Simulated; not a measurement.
# YbB6 (Pm-3m): equation of state

The task here is to estimate one member of a computed series from the others.

The COD entry's cell or inner coordinates are ideal or old and differ from later refinements, so a difference from it is no clean test against experiment.

Computed with an electronic-structure code (DFT PBE+U (U_eff = 6 eV on Yb 4f), scalar-relativistic, plane waves, PAW, unless a step's input says otherwise).

These runs use a low cutoff (300 eV) and a coarse mesh on purpose, to show what cheap settings give: their numbers aren't properties of the material.

### The starting structure

It takes space group Pm-3m (No. 221, cubic). The conventional cell has a = 4.140 Å, b = 4.140 Å, c = 4.140 Å, α = 90.00°, β = 90.00°, γ = 90.00°. Yb (site symmetry m-3m) has 24 B at 3.04 Å as nearest neighbours. Around B (site symmetry 4mm) lie 5 B at 1.67 to 1.75 Å.

As a file:

```
CELL_PARAMETERS angstrom
4.13955 0.00000 0.00000
0.00000 4.13955 0.00000
0.00000 0.00000 4.13955
ATOMIC_POSITIONS crystal
Yb 0.00000 0.00000 0.00000
B 0.20119 0.50000 0.50000
B 0.50000 0.20119 0.50000
B 0.79881 0.50000 0.50000
B 0.50000 0.79881 0.50000
B 0.50000 0.50000 0.20119
B 0.50000 0.50000 0.79881
```

An earlier run at PBE+U (U_eff = 6 eV on Yb 4f) left this cell at 10.134 Å³/atom and 0.02 GPa (4×4×4 mesh).

Volume factors to run: 0.980, 1.020, 0.960, 1.040.

Set-up of the first run:

input.yaml reads:

```yaml
crystal:
  lattice:
    - [4.1117640253, 0.0, 0.0]
    - [0.0, 4.1117640253, 0.0]
    - [0.0, 0.0, 4.1117640253]
  atoms:
    - { symbol: Yb, position: [0.0, 0.0, 0.0] }
    - { symbol: B, position: [0.2011899974, 0.5, 0.5] }
    - { symbol: B, position: [0.5, 0.2011899974, 0.5] }
    - { symbol: B, position: [0.7988100026, 0.5, 0.5] }
    - { symbol: B, position: [0.5, 0.7988100026, 0.5] }
    - { symbol: B, position: [0.5, 0.5, 0.2011899974] }
    - { symbol: B, position: [0.5, 0.5, 0.7988100026] }
basis:
  ecutwfc: 300
  ecutrho_ratio: 4
kpoints:
  mp_grid: { grid: [4, 4, 4] }
hamiltonian:
  xc: pbe
  hubbard: { sites: [{ species: Yb, l: f, u_eff: 6.0 }] }
scf:
  occupations: { method: gaussian, width: 0.05 }
output:
  forces: true
  stress: true
  eigenvalues: true
  populations: true
relax:
  f_tol: 0.01
  max_steps: 40
```

Started as:

```
dft run input.yaml --threads 2 --pin off --max-ram 5120MiB --backend cpu --events-out ev --progress --plain --runs-dir out
```

Among the steps run: At 0.980 of the relaxed volume; Volume × 1.020; Scaling the volume by 0.960; Volume × 1.040.

One table of the session follows, with a row left open; its other results are not shown here.

```
volume (Å³/atom)  energy (meV/atom)  pressure (GPa)  gap (eV)
           9.728               8.29            6.83      0.32
           9.931                  ?               ?         ?
          10.134               0.00            0.02      0.30
          10.336               1.08           -2.88      0.29
          10.539               7.41           -5.68      0.28
```

**Question.** Estimate the row for volume (Å³/atom) = 9.931.

Worked estimate for «energy (meV/atom)». A straight line through the neighbours (9.728, 8.29) and (10.134, 0.00) gives 8.29 + (0.00 − 8.29) × (9.931 − 9.728) / (10.134 − 9.728) = 4.15; a parabola fitted to 3 rows on both sides gives 2.40.

**Answer.** energy (meV/atom): 2.02; pressure (GPa): 3.26; gap (eV): 0.32. In «energy (meV/atom)» the line misses by +2.13 and the parabola by +0.38.

volume (Å³/atom), energy (meV/atom) and a bar:
```
     9.73        8.3 ##############################
     9.93        2.0 #######
    10.13        0.0 
    10.34        1.1 ####
    10.54        7.4 ###########################
```

To keep in mind: Warnings in the runs' records: cutoff below recommended, stress scf threshold loose.

Timing: 5 of the runs behind this (inputs of 7 atoms) took 5.2 to 35 s of wall time each (median 5.3 s), on 2 threads of Arm Neoverse N1. The hosts were shared with other jobs. The program was a development build.
